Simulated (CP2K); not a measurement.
# CH4FSSn (SMILES [CH3][Sn]([F])[SH]) at GFN1-xTB

Aim: the vertical electron affinity of CH4FSSn at GFN1-xTB, from 2 runs. 

Program for the calculation: CP2K 2026.2.

## 1. The structure to begin with

CH4FSSn has 8 atoms, charge 0, and is taken as a doublet. SMILES: `[CH3][Sn]([F])[SH]`. The shape is that of a PBE0-D4/def2-TZVP optimisation. This is one conformer, not always the lowest.

Bond lengths: C1–Sn2 2.168 Å, Sn2–F3 1.941 Å, Sn2–S4 2.424 Å, C1–H5 1.088 Å, C1–H6 1.089 Å, C1–H7 1.091 Å, S4–H8 1.345 Å. Angles: C1–Sn2–F3 103.8°, C1–Sn2–S4 109.4°, F3–Sn2–S4 101.7°, Sn2–C1–H5 109.6°, Sn2–C1–H6 109.0°, Sn2–C1–H7 105.6°, Sn2–S4–H8 90.9°, H5–C1–H6 110.8°, H5–C1–H7 110.8°, H6–C1–H7 110.9°.

## 2. Energy and gradient at GFN1-xTB

Contents of job.inp:

```
&GLOBAL
 PROJECT job
 RUN_TYPE ENERGY_FORCE
 PRINT_LEVEL MEDIUM
&END GLOBAL

&FORCE_EVAL
 METHOD QS
 &DFT
  CHARGE 0
  MULTIPLICITY 2
  UNRESTRICTED_KOHN_SHAM T
  ! Quickstep
  &QS
   METHOD XTB
   EPS_DEFAULT 1.0E-10
   &XTB
    GFN_TYPE 1
    CHECK_ATOMIC_CHARGES F
   &END XTB
  &END QS
  ! no periodic images
  &POISSON
   PERIODIC NONE
   POISSON_SOLVER ANALYTIC
  &END POISSON
  &SCF
   SCF_GUESS ATOMIC
   EPS_SCF 1.0E-06
   MAX_SCF 40
   &OT ON
    MINIMIZER DIIS
    PRECONDITIONER FULL_ALL
   &END OT
   &OUTER_SCF
    EPS_SCF 1.0E-06
    MAX_SCF 8
   &END OUTER_SCF
  &END SCF
  &PRINT
   &MOMENTS
    PERIODIC F
    REFERENCE COM
    MAX_MOMENT 1
   &END MOMENTS
   &MO_CUBES
    NLUMO 1
    NHOMO -1
    WRITE_CUBE F
   &END MO_CUBES
   &HIRSHFELD OFF
   &END HIRSHFELD
  &END PRINT
 &END DFT
 ! structure
 &SUBSYS
  ! box in angstrom
  &CELL
   ABC [angstrom] 10.6 13 11.9
   PERIODIC NONE
  &END CELL
  &COORD
   C      0.587900     1.174700    -0.623700
   Sn    -0.909800     0.006200     0.421700
   F     -0.136000    -0.268900     2.180400
   S     -0.931500    -2.250500    -0.464200
   H      0.550800     2.206800    -0.281200
   H      0.398800     1.116500    -1.694800
   H      1.545400     0.717400    -0.372000
   H     -1.013300    -2.759300     0.777800
  &END COORD
  &TOPOLOGY
   &CENTER_COORDINATES
   &END CENTER_COORDINATES
  &END TOPOLOGY
 &END SUBSYS
 ! extra output
 &PRINT
  &FORCES ON
  &END FORCES
 &END PRINT
&END FORCE_EVAL
```

Started as:

```console
$ OMP_NUM_THREADS=1 cp2k.psmp -i job.inp -o job.out
```

What it wrote:

```text
CP2K| version string:                                       CP2K version 2026.2
[...]
 GLOBAL| Method name                                                        CP2K
[...]
 GLOBAL| Run type                                                   ENERGY_FORCE
[...]
                             - Atoms:                                          8
[...]
                             - Spherical basis functions:                     34
[...]
 Number of electrons:                                                         13
[...]
     1 OT DIIS     0.15E+00    0.0     0.03429102       -15.5216900743 -1.55E+01
[...]
    14 OT DIIS     0.15E+00    0.0     0.00000058       -15.6151293234 -3.45E-10
  *** SCF run converged in    14 steps ***
[...]
 TB_DIPOLE| Moment [Debye]         -1.24490921       0.76075462      -2.11799608
 TB_DIPOLE| Derivative [a.u.]       0.00000000       0.00000000       0.00000000
[...]
 ENERGY| Total FORCE_EVAL ( QS ) energy [hartree]            -15.615129323424956
 FORCES| Atomic forces [hartree/bohr]
 FORCES|   Atom     x               y               z               |f|
 FORCES|      1  2.23221462E-02  1.29355331E-02 -1.12410360E-02   2.81419104E-02
 FORCES|      2 -2.87316997E-02 -6.77118776E-03  3.94558560E-03   2.97813229E-02
 FORCES|      3  6.08153888E-03 -1.48288347E-03  6.95860591E-03   9.35982130E-03
 FORCES|      4  4.09037141E-04 -7.76287027E-03  1.33981313E-02   1.54899770E-02
 FORCES|      5  1.19632472E-03 -3.98608038E-03 -2.35683484E-03   4.78275026E-03
 FORCES|      6  8.03445207E-04  4.70613766E-04  4.93894791E-03   5.02595344E-03
 FORCES|      7 -3.30001768E-03  3.43438238E-03 -2.10592394E-03   5.20768803E-03
 FORCES|      8  1.21922521E-03  3.16249259E-03 -1.35374759E-02   1.39553260E-02
 FORCES| Sum    -3.96817995E-17 -1.73472348E-16 -2.61943245E-16
 FORCES| Total atomic force                                       3.16672645E-16
[...]
```

It took 0.89 s on 1 thread of Arm Neoverse N1, shared host; peak memory 0.15 GiB.

## 3. The singlet anion, same level

Contents of qs.inp:

```
&FORCE_EVAL
    METHOD QS
    &DFT
        CHARGE -1
        MULTIPLICITY 1
        # Quickstep
        &QS
            METHOD XTB
            EPS_DEFAULT 1.0E-10
            &XTB
                GFN_TYPE 1
                CHECK_ATOMIC_CHARGES F
            &END XTB
        &END QS
        &POISSON
            PERIODIC NONE
            POISSON_SOLVER ANALYTIC
        &END POISSON
        # SCF settings
        &SCF
            SCF_GUESS ATOMIC
            EPS_SCF 1.0E-06
            MAX_SCF 80
            ADDED_MOS 2
            &DIAGONALIZATION
                ALGORITHM STANDARD
            &END DIAGONALIZATION
            &MIXING
                METHOD BROYDEN_MIXING
                ALPHA 0.3
                NBUFFER 8
            &END MIXING
        &END SCF
        # extra output
        &PRINT
            &MOMENTS
                PERIODIC F
                REFERENCE COM
                MAX_MOMENT 1
            &END MOMENTS
            &MO ON
                ENERGIES T
                OCCUPATION_NUMBERS T
                NDIGITS 6
                &EACH
                    QS_SCF 0
                &END EACH
                ADD_LAST NUMERIC
            &END MO
            &HIRSHFELD OFF
            &END HIRSHFELD
        &END PRINT
    &END DFT
    # atoms, cell and kinds
    &SUBSYS
        # vacuum box
        &CELL
            ABC [angstrom] 10.6 13 11.9
            PERIODIC NONE
        &END CELL
        &COORD
            C      0.587900     1.174700    -0.623700
            Sn    -0.909800     0.006200     0.421700
            F     -0.136000    -0.268900     2.180400
            S     -0.931500    -2.250500    -0.464200
            H      0.550800     2.206800    -0.281200
            H      0.398800     1.116500    -1.694800
            H      1.545400     0.717400    -0.372000
            H     -1.013300    -2.759300     0.777800
        &END COORD
        &TOPOLOGY
            &CENTER_COORDINATES
            &END CENTER_COORDINATES
        &END TOPOLOGY
    &END SUBSYS
    # extra output
    &PRINT
        &FORCES ON
        &END FORCES
    &END PRINT
&END FORCE_EVAL

&GLOBAL
    PROJECT_NAME qs
    RUN_TYPE ENERGY_FORCE
    PRINT_LEVEL MEDIUM
&END GLOBAL
```

Started as:

```console
$ OMP_NUM_THREADS=1 cp2k.psmp -i qs.inp > qs.out 2>&1
```

What it wrote:

```text
CP2K| version string:                                       CP2K version 2026.2
[...]
 GLOBAL| Method name                                                        CP2K
[...]
 GLOBAL| Run type                                                   ENERGY_FORCE
[...]
                             - Atoms:                                          8
[...]
                             - Spherical basis functions:                     34
[...]
 Number of electrons:                                                         26
[...]
     1 NoMix/Diag. 0.30E+00    0.0     0.33533906       -15.8140498590 -1.58E+01
[...]
    30 Broy./Diag. 0.30E+00    0.0     0.00000086       -15.8811408121 -1.13E-06
  *** SCF run converged in    30 steps ***
[...]
 TB_DIPOLE| Moment [Debye]         -3.18768773       0.52255021      -0.67896087
 TB_DIPOLE| Derivative [a.u.]       0.00000000       0.00000000       0.00000000
[...]
 ENERGY| Total FORCE_EVAL ( QS ) energy [hartree]            -15.881140123445286
 FORCES| Atomic forces [hartree/bohr]
 FORCES|   Atom     x               y               z               |f|
 FORCES|      1  3.14493239E-02  4.62968739E-03 -1.33939053E-02   3.44947920E-02
 FORCES|      2 -7.43263685E-02  1.68798593E-02  5.44238205E-03   7.64130762E-02
 FORCES|      3  2.20431228E-02 -6.87216923E-03  3.07756724E-02   3.84742510E-02
 FORCES|      4  7.91725403E-03 -3.11201473E-02 -1.07808008E-03   3.21295617E-02
 FORCES|      5  2.89622350E-03 -8.29364759E-04 -3.26566004E-03   4.44302734E-03
 FORCES|      6  5.28867400E-03  3.76269404E-03  5.10955598E-04   6.51068466E-03
 FORCES|      7  4.46389256E-03  8.94803537E-03 -7.59861282E-03   1.25591636E-02
 FORCES|      8  2.67877683E-04  4.60140525E-03 -1.13927518E-02   1.22898121E-02
 FORCES| Sum     4.17959937E-17  8.06646416E-17  6.59194921E-17
 FORCES| Total atomic force                                       1.12245574E-16
[...]
```

It took 0.59 s on 1 thread of Arm Neoverse N1, shared host; peak memory 0.15 GiB.

## 4. Summary of results

Level: GFN1-xTB.

| quantity | value |
| --- | --- |
| doublet CH4FSSn: total energy | -15.61513 Eh |
| doublet CH4FSSn: dipole moment (from atomic charges alone) | 2.57 D |
| doublet CH4FSSn: HOMO energy (highest over α and β) | -10.35 eV |
| doublet CH4FSSn: dispersion energy | -6.74 kJ/mol |
| doublet CH4FSSn: largest force on an atom | 1.531 eV/Å |
| singlet anion: total energy | -15.88114 Eh |
| singlet anion: HOMO energy | -4.14 eV |
| singlet anion: LUMO energy | 0.76 eV |
| singlet anion: HOMO–LUMO gap | 4.90 eV |
| singlet anion: dispersion energy | -6.74 kJ/mol |
| singlet anion: largest force on an atom | 3.929 eV/Å |
| vertical electron affinity (to the singlet anion) | 7.239 eV |

What this shows: At fixed nuclei the extra electron is bound by 7.24 eV (167 kcal/mol). The largest force (doublet CH4FSSn) is 1.53 eV/Å: the shape isn't a stationary point for this species at this level. A minimal valence basis can't be trusted even for the sign of an electron affinity. No empirical shift is applied, and without it xTB methods put this difference several eV too high. The dipole (doublet CH4FSSn) comes from point charges on the atoms alone, without atomic dipoles, so it is partial.
